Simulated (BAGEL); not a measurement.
# singlet CH4FOSi+: a chain of runs

We compute the energy (singlet CH4FOSi+, HF/def2-SV(P)), then the energy (doublet CH4FOSi, NEVPT2(3,3)/def2-SV(P)), then a single-point energy (doublet CH4FOSi, CASPT2(3,3)/def2-SV(P)) of CH4FOSi. 

Program for the calculation: BAGEL 1.2.2.

3 further runs of the same task are left out: 3 set aside as unsound or not needed.

### 1 The structure to begin with

CH4FOSi+: 8 atoms, total charge +1, spin state singlet. SMILES of the parent species: `[CH2][SiH](O)F`. The O3–H8 distance was set to 1.821 Å, away from the relaxed value. That shape belongs to the parent species and isn't relaxed for this state. At this shape a bond of the SMILES string is far longer than usual.

Bond lengths: C1–Si2 1.832 Å, Si2–O3 1.633 Å, Si2–F4 1.599 Å, C1–H5 1.086 Å, C1–H6 1.086 Å, Si2–H7 1.476 Å. Angles: C1–Si2–O3 112.6°, C1–Si2–F4 106.6°, O3–Si2–F4 110.7°, C1–Si2–H7 114.2°, O3–Si2–H7 105.1°, F4–Si2–H7 107.6°, Si2–C1–H5 122.7°, Si2–C1–H6 122.3°, H5–C1–H6 114.9°.

### 2 The energy at HF/def2-SV(P) (density fitting with svp-jkfit) (run 1)

input.json reads:

```json
{ "bagel" : [

{
  "title" : "molecule",
  "basis" : "def2-sv_p_.json",
  "df_basis" : "svp-jkfit",
  "angstrom" : true,
  "geometry" : [
    { "atom" : "C", "xyz" : [      -1.316730,       0.003870,      -0.469591 ] },
    { "atom" : "Si", "xyz" : [       0.189470,      -0.771830,      -1.165491 ] },
    { "atom" : "O", "xyz" : [       1.176370,      -1.371530,      -0.010591 ] },
    { "atom" : "F", "xyz" : [       0.935670,       0.358570,      -2.014591 ] },
    { "atom" : "H", "xyz" : [      -1.675130,       0.977970,      -0.787391 ] },
    { "atom" : "H", "xyz" : [      -1.946530,      -0.499930,       0.257509 ] },
    { "atom" : "H", "xyz" : [      -0.076530,      -1.906830,      -2.071491 ] },
    { "atom" : "H", "xyz" : [       1.553900,      -0.323300,       1.429800 ] }
  ]
},

{ "title" : "hf", "charge" : 1 },

{ "title" : "print", "file" : "orbitals.molden", "orbitals" : true }

]}
```

The basis set def2-SV(P) is read from a file made from the Basis Set Exchange's data (not shown).

Command:

```
$ BAGEL_NUM_THREADS=1 BAGEL input.json > input.out
```

Log:

```text
* using 1 threads per process

  ===============================================================
  ===============================================================

  *** Geometry ***

  { "atom" : "C", "xyz" : [     -2.488259,      0.007313,     -0.887398 ] },
  { "atom" : "Si", "xyz" : [      0.358046,     -1.458547,     -2.202459 ] },
  { "atom" : "O", "xyz" : [      2.223017,     -2.591816,     -0.020014 ] },
  { "atom" : "F", "xyz" : [      1.768160,      0.677599,     -3.807025 ] },
  { "atom" : "H", "xyz" : [     -3.165537,      1.848095,     -1.487953 ] },
  { "atom" : "H", "xyz" : [     -3.678409,     -0.944731,      0.486621 ] },
  { "atom" : "H", "xyz" : [     -0.144621,     -3.603386,     -3.914551 ] },
  { "atom" : "H", "xyz" : [      2.936445,     -0.610948,      2.701930 ] },

  Number of auxiliary basis functions:      429

  Since a DF basis is specified, we compute 2- and 3-index integrals:
    o Being stored without compression. Storage requirement is 0.016 GB

  Number of basis functions:       68
  Number of electrons      :       41

    * METHOD: MOLECULE                             0.16

  *** RHF ***

  === Nuclear Repulsion ===
   170.5309321177

      * DIIS with orbital gradients will be used.

  === RHF iteration (def2-sv_p_.json) ===
      0       -502.33693881          0.02923811           0.04
      1       -502.35217281          0.03208092           0.04
      2       -502.68391654          0.00424511           0.03
      3       -502.69168336          0.00198196           0.03
      4       -502.69393230          0.00051774           0.04
      5       -502.69426410          0.00019845           0.03
      6       -502.69431193          0.00006896           0.04
      7       -502.69431829          0.00002834           0.03
      8       -502.69431963          0.00001517           0.04
      9       -502.69432010          0.00000749           0.04
     10       -502.69432017          0.00000338           0.04
     11       -502.69432019          0.00000141           0.03
     12       -502.69432019          0.00000071           0.03
     13       -502.69432019          0.00000026           0.04
     14       -502.69432019          0.00000013           0.04
     15       -502.69432019          0.00000005           0.04
     16       -502.69432019          0.00000003           0.03
     17       -502.69432019          0.00000002           0.03
     18       -502.69432019          0.00000001           0.03
    * SCF iteration converged.

    * Permanent dipole moment:
           (    2.664042,    -1.069151,    -1.973445) a.u.

    * METHOD: HF                                   0.80

    * METHOD: PRINT                                0.01

  ===============================================================
```

Wall time 1.1 s (1 thread of Arm Neoverse V1, shared host); peak memory 0.14 GiB.

### 3 Doublet neutral CH4FOSi: the energy at NEVPT2(3,3)/def2-SV(P) (density fitting with svp-jkfit) (run 2)

job.json reads:

```json
{ "bagel": [

{
  "title": "molecule",
  "basis": "def2-sv_p_.json",
  "df_basis": "svp-jkfit",
  "angstrom": "true",
  "geometry": [
    { "atom": "C", "xyz": [      -1.316730,       0.003870,      -0.469591 ] },
    { "atom": "Si", "xyz": [       0.189470,      -0.771830,      -1.165491 ] },
    { "atom": "O", "xyz": [       1.176370,      -1.371530,      -0.010591 ] },
    { "atom": "F", "xyz": [       0.935670,       0.358570,      -2.014591 ] },
    { "atom": "H", "xyz": [      -1.675130,       0.977970,      -0.787391 ] },
    { "atom": "H", "xyz": [      -1.946530,      -0.499930,       0.257509 ] },
    { "atom": "H", "xyz": [      -0.076530,      -1.906830,      -2.071491 ] },
    { "atom": "H", "xyz": [       1.553900,      -0.323300,       1.429800 ] }
  ]
},

{
  "title": "hf",
  "charge": 1
},

{
  "title": "casscf",
  "nstate": 1,
  "nact": 3,
  "nclosed": 19,
  "nspin": 1,
  "active": [20, 21, 22],
  "maxiter": 200,
  "natocc": "true"
},

{
  "title": "nevpt2",
  "nstate": 1,
  "nact": 3,
  "nclosed": 19,
  "nspin": 1,
  "active": [20, 21, 22],
  "maxiter": 200,
  "natocc": "true",
  "ncore": 8
},

{
  "title": "print",
  "file": "orbitals.molden",
  "orbitals": "true"
}

]}
```

The basis set def2-SV(P) is read from a file made from the Basis Set Exchange's data (not shown).

Command:

```
$ BAGEL_NUM_THREADS=1 BAGEL job.json > job.out
```

Log:

```text
* using 1 threads per process

  ===============================================================
  ===============================================================

  *** Geometry ***

  { "atom" : "C", "xyz" : [     -2.488259,      0.007313,     -0.887398 ] },
  { "atom" : "Si", "xyz" : [      0.358046,     -1.458547,     -2.202459 ] },
  { "atom" : "O", "xyz" : [      2.223017,     -2.591816,     -0.020014 ] },
  { "atom" : "F", "xyz" : [      1.768160,      0.677599,     -3.807025 ] },
  { "atom" : "H", "xyz" : [     -3.165537,      1.848095,     -1.487953 ] },
  { "atom" : "H", "xyz" : [     -3.678409,     -0.944731,      0.486621 ] },
  { "atom" : "H", "xyz" : [     -0.144621,     -3.603386,     -3.914551 ] },
  { "atom" : "H", "xyz" : [      2.936445,     -0.610948,      2.701930 ] },

  Number of auxiliary basis functions:      429

  Since a DF basis is specified, we compute 2- and 3-index integrals:
    o Being stored without compression. Storage requirement is 0.016 GB

  Number of basis functions:       68
  Number of electrons      :       41

    * METHOD: MOLECULE                             0.16

  *** RHF ***

  === Nuclear Repulsion ===
   170.5309321177

      * DIIS with orbital gradients will be used.

  === RHF iteration (def2-sv_p_.json) ===
      0       -502.33693881          0.02923811           0.04
      1       -502.35217281          0.03208092           0.04
      2       -502.68391654          0.00424511           0.04
      3       -502.69168336          0.00198196           0.04
      4       -502.69393230          0.00051774           0.04
      5       -502.69426410          0.00019845           0.04
      6       -502.69431193          0.00006896           0.04
      7       -502.69431829          0.00002834           0.04
      8       -502.69431963          0.00001517           0.04
      9       -502.69432010          0.00000749           0.04
     10       -502.69432017          0.00000338           0.04
     11       -502.69432019          0.00000141           0.04
     12       -502.69432019          0.00000071           0.04
     13       -502.69432019          0.00000026           0.03
     14       -502.69432019          0.00000013           0.04
     15       -502.69432019          0.00000005           0.04
     16       -502.69432019          0.00000003           0.04
     17       -502.69432019          0.00000002           0.04
     18       -502.69432019          0.00000001           0.04
    * SCF iteration converged.

    * Permanent dipole moment:
           (    2.664042,    -1.069151,    -1.973445) a.u.

    * METHOD: HF                                   0.82

  ---------------------------
      CASSCF calculation
  ---------------------------

    ==== Active orbitals : =====
         Orbital 20
         Orbital 21
         Orbital 22
    ============================

    * nstate   :      1
    * nclosed  :     19
    * nact     :      3
    * nvirt    :     46
  === CASSCF iteration (def2-sv_p_.json) ===

    * Using the second-order algorithm

      0  0      -503.01653754     2.26e-02      0.02

      1  0      -503.11078749     2.97e-03      0.23

      2  0      -503.11311515     3.86e-04      0.25

      3  0      -503.11314845     1.31e-04      0.26

      4  0      -503.11315172     4.30e-05      0.25

      5  0      -503.11315206     1.40e-05      0.26

      6  0      -503.11315209     4.52e-06      0.25

      7  0      -503.11315210     1.46e-06      0.25

      8  0      -503.11315210     4.71e-07      0.25

      9  0      -503.11315210     1.52e-07      0.24

     10  0      -503.11315210     4.90e-08      0.21

     11  0      -503.11315210     1.58e-08      0.20

     12  0      -503.11315210     5.09e-09      0.18

    * Second-order optimization converged. *

     guess   0:   closed 1..                  open .1.

  === FCI iteration ===

      0  0      -503.02284071     7.17e-02      0.00
      1  0      -503.09619079     2.82e-02      0.00
      2  0      -503.11311235     1.51e-03      0.00
      3  0      -503.11315192     1.07e-04      0.00
      4  0      -503.11315210     4.78e-06      0.00
      5  0      -503.11315210     2.33e-06      0.00
      6  0      -503.11315210     1.91e-07      0.00
      7  0 *    -503.11315210     8.73e-16      0.00

     * ci vector, state   0, <S^2> = 0.7500
       2a.    -0.9198377566
       .a2    -0.3904889439

    * METHOD: CASSCF                               2.94

    * freezing 8 orbitals

  === DF-NEVPT2 calculation ===

    * 3-index integral transformation done
    * assembly done

      NEVPT2 correlation energy:   -0.5214705767      0.11

          (+0)     -0.4122235233
          (+0)'    -0.0265071576
          (+1)     -0.0156866486
          (+1)'    -0.0001026347
          (+2)     -0.0004390376
          (-1)     -0.0649453984
          (-1)'    -0.0001165728
          (-2)     -0.0014496037

      NEVPT2 total energy:       -503.6346226746

    * METHOD: NEVPT2                               0.19

    * METHOD: PRINT                                0.01

  ===============================================================
```

Wall time 4.5 s (1 thread of Arm Neoverse V1, shared host); peak memory 0.14 GiB.

### 4 Doublet neutral CH4FOSi: a single-point energy at CASPT2(3,3)/def2-SV(P) (density fitting with svp-jkfit) (run 3)

Changes to input.json since step 2:

```diff
@@ -6,3 +6,3 @@
   "df_basis" : "svp-jkfit",
-  "angstrom" : true,
+  "angstrom" : "true",
   "geometry" : [
@@ -19,5 +19,34 @@
 
-{ "title" : "hf", "charge" : 1 },
+{
+  "title" : "hf",
+  "charge" : 1
+},
 
-{ "title" : "print", "file" : "orbitals.molden", "orbitals" : true }
+{
+  "title" : "casscf",
+  "nstate" : 1,
+  "nact" : 3,
+  "nclosed" : 19,
+  "nspin" : 1,
+  "active" : [20, 21, 22],
+  "maxiter" : 200,
+  "natocc" : "true"
+},
+
+{
+  "title" : "print",
+  "file" : "orbitals.molden",
+  "orbitals" : "true"
+},
+
+{
+  "title" : "smith",
+  "method" : "caspt2",
+  "ms" : "true",
+  "xms" : "true",
+  "sssr" : "true",
+  "shift" : 0.2,
+  "shift_imag" : "true",
+  "ncore" : 8
+}
```

The basis set def2-SV(P) is read from a file made from the Basis Set Exchange's data (not shown).

Command:

```
$ BAGEL_NUM_THREADS=1 BAGEL input.json > input.out
```

Log:

```text
* using 1 threads per process

  ===============================================================
  ===============================================================

  *** Geometry ***

  { "atom" : "C", "xyz" : [     -2.488259,      0.007313,     -0.887398 ] },
  { "atom" : "Si", "xyz" : [      0.358046,     -1.458547,     -2.202459 ] },
  { "atom" : "O", "xyz" : [      2.223017,     -2.591816,     -0.020014 ] },
  { "atom" : "F", "xyz" : [      1.768160,      0.677599,     -3.807025 ] },
  { "atom" : "H", "xyz" : [     -3.165537,      1.848095,     -1.487953 ] },
  { "atom" : "H", "xyz" : [     -3.678409,     -0.944731,      0.486621 ] },
  { "atom" : "H", "xyz" : [     -0.144621,     -3.603386,     -3.914551 ] },
  { "atom" : "H", "xyz" : [      2.936445,     -0.610948,      2.701930 ] },

  Number of auxiliary basis functions:      429

  Since a DF basis is specified, we compute 2- and 3-index integrals:
    o Being stored without compression. Storage requirement is 0.016 GB

  Number of basis functions:       68
  Number of electrons      :       41

    * METHOD: MOLECULE                             0.16

  *** RHF ***

  === Nuclear Repulsion ===
   170.5309321177

      * DIIS with orbital gradients will be used.

  === RHF iteration (def2-sv_p_.json) ===
      0       -502.33693881          0.02923811           0.04
      1       -502.35217281          0.03208092           0.03
      2       -502.68391654          0.00424511           0.03
      3       -502.69168336          0.00198196           0.03
      4       -502.69393230          0.00051774           0.03
      5       -502.69426410          0.00019845           0.03
      6       -502.69431193          0.00006896           0.03
      7       -502.69431829          0.00002834           0.04
      8       -502.69431963          0.00001517           0.04
      9       -502.69432010          0.00000749           0.04
     10       -502.69432017          0.00000338           0.03
     11       -502.69432019          0.00000141           0.03
     12       -502.69432019          0.00000071           0.03
     13       -502.69432019          0.00000026           0.03
     14       -502.69432019          0.00000013           0.03
     15       -502.69432019          0.00000005           0.03
     16       -502.69432019          0.00000003           0.03
     17       -502.69432019          0.00000002           0.03
     18       -502.69432019          0.00000001           0.03
    * SCF iteration converged.

    * Permanent dipole moment:
           (    2.664042,    -1.069151,    -1.973445) a.u.

    * METHOD: HF                                   0.78

  ---------------------------
      CASSCF calculation
  ---------------------------

    ==== Active orbitals : =====
         Orbital 20
         Orbital 21
         Orbital 22
    ============================

    * nstate   :      1
    * nclosed  :     19
    * nact     :      3
    * nvirt    :     46
  === CASSCF iteration (def2-sv_p_.json) ===

    * Using the second-order algorithm

      0  0      -503.01653754     2.26e-02      0.02

      1  0      -503.11078749     2.97e-03      0.23

      2  0      -503.11311515     3.86e-04      0.24

      3  0      -503.11314845     1.31e-04      0.25

      4  0      -503.11315172     4.30e-05      0.24

      5  0      -503.11315206     1.40e-05      0.25

      6  0      -503.11315209     4.52e-06      0.25

      7  0      -503.11315210     1.46e-06      0.26

      8  0      -503.11315210     4.71e-07      0.25

      9  0      -503.11315210     1.52e-07      0.24

     10  0      -503.11315210     4.90e-08      0.21

     11  0      -503.11315210     1.58e-08      0.19

     12  0      -503.11315210     5.09e-09      0.17

    * Second-order optimization converged. *

     guess   0:   closed 1..                  open .1.

  === FCI iteration ===

      0  0      -503.02284071     7.17e-02      0.00
      1  0      -503.09619079     2.82e-02      0.00
      2  0      -503.11311235     1.51e-03      0.00
      3  0      -503.11315192     1.07e-04      0.00
      4  0      -503.11315210     4.78e-06      0.00
      5  0      -503.11315210     2.33e-06      0.00
      6  0      -503.11315210     1.91e-07      0.00
      7  0 *    -503.11315210     8.73e-16      0.00

     * ci vector, state   0, <S^2> = 0.7500
       2a.    -0.9198377566
       .a2    -0.3904889439

    * METHOD: CASSCF                               2.88

    * METHOD: PRINT                                0.01

  === SMITH program ===

    * freezing 8 orbitals

    * Approximate memory requirement for SMITH calulation per MPI process:
      o Storage requirement for T-amplitude, lambda, and residual is 0.01 GB
      o Storage requirement for MO integrals is 0.00 GB
    * Calculating and saving rdm4f

    * Zeroth order energy : state  0       -0.8629443943

    * CASPT2 iteration is performed using orthogonal basis

      -------------------------------------------  CASPT2 iteration  ---------------------------------------------------
       #      aibj      arbs      arbi      airj      risj      airs      arst      rist         Etot      error   time
      ------------------------------------------------------------------------------------------------------------------

       0  -0.41095  -0.00180  -0.06940  -0.01683  -0.00061  -0.02668  -0.00016  -0.00015   -0.5265868  0.0010012   0.06
       1  -0.41100  -0.00181  -0.06951  -0.01687  -0.00062  -0.02681  -0.00017  -0.00016   -0.5269578  0.0000976   0.05
       2  -0.41100  -0.00181  -0.06951  -0.01687  -0.00063  -0.02681  -0.00017  -0.00016   -0.5269624  0.0000166   0.05
       3  -0.41100  -0.00181  -0.06951  -0.01687  -0.00063  -0.02682  -0.00017  -0.00016   -0.5269626  0.0000033   0.06
       4  -0.41100  -0.00181  -0.06951  -0.01687  -0.00063  -0.02682  -0.00017  -0.00016   -0.5269626  0.0000005   0.06

      ------------------------------------------------------------------------------------------------------------------

    * CASPT2 energy : state  0     -503.6423196515
        w/o shift correction       -503.6401146810
        reference weight              0.8687932951

    * METHOD: SMITH                                0.44

  ===============================================================
```

It took 4.5 s on 1 thread of Arm Neoverse V1, shared host; peak memory 0.14 GiB.

### 5 Results

| quantity | value |
| --- | --- |
| run 1, HF/def2-SV(P): total energy | -502.69432 Eh |
| run 1, HF/def2-SV(P): HOMO energy | -17.52 eV |
| run 1, HF/def2-SV(P): LUMO energy | -7.77 eV |
| run 1, HF/def2-SV(P): HOMO–LUMO gap | 9.76 eV |
| doublet neutral CH4FOSi, run 2: total energy | -503.63462 Eh |
| doublet neutral CH4FOSi, run 3: total energy | -503.64232 Eh |
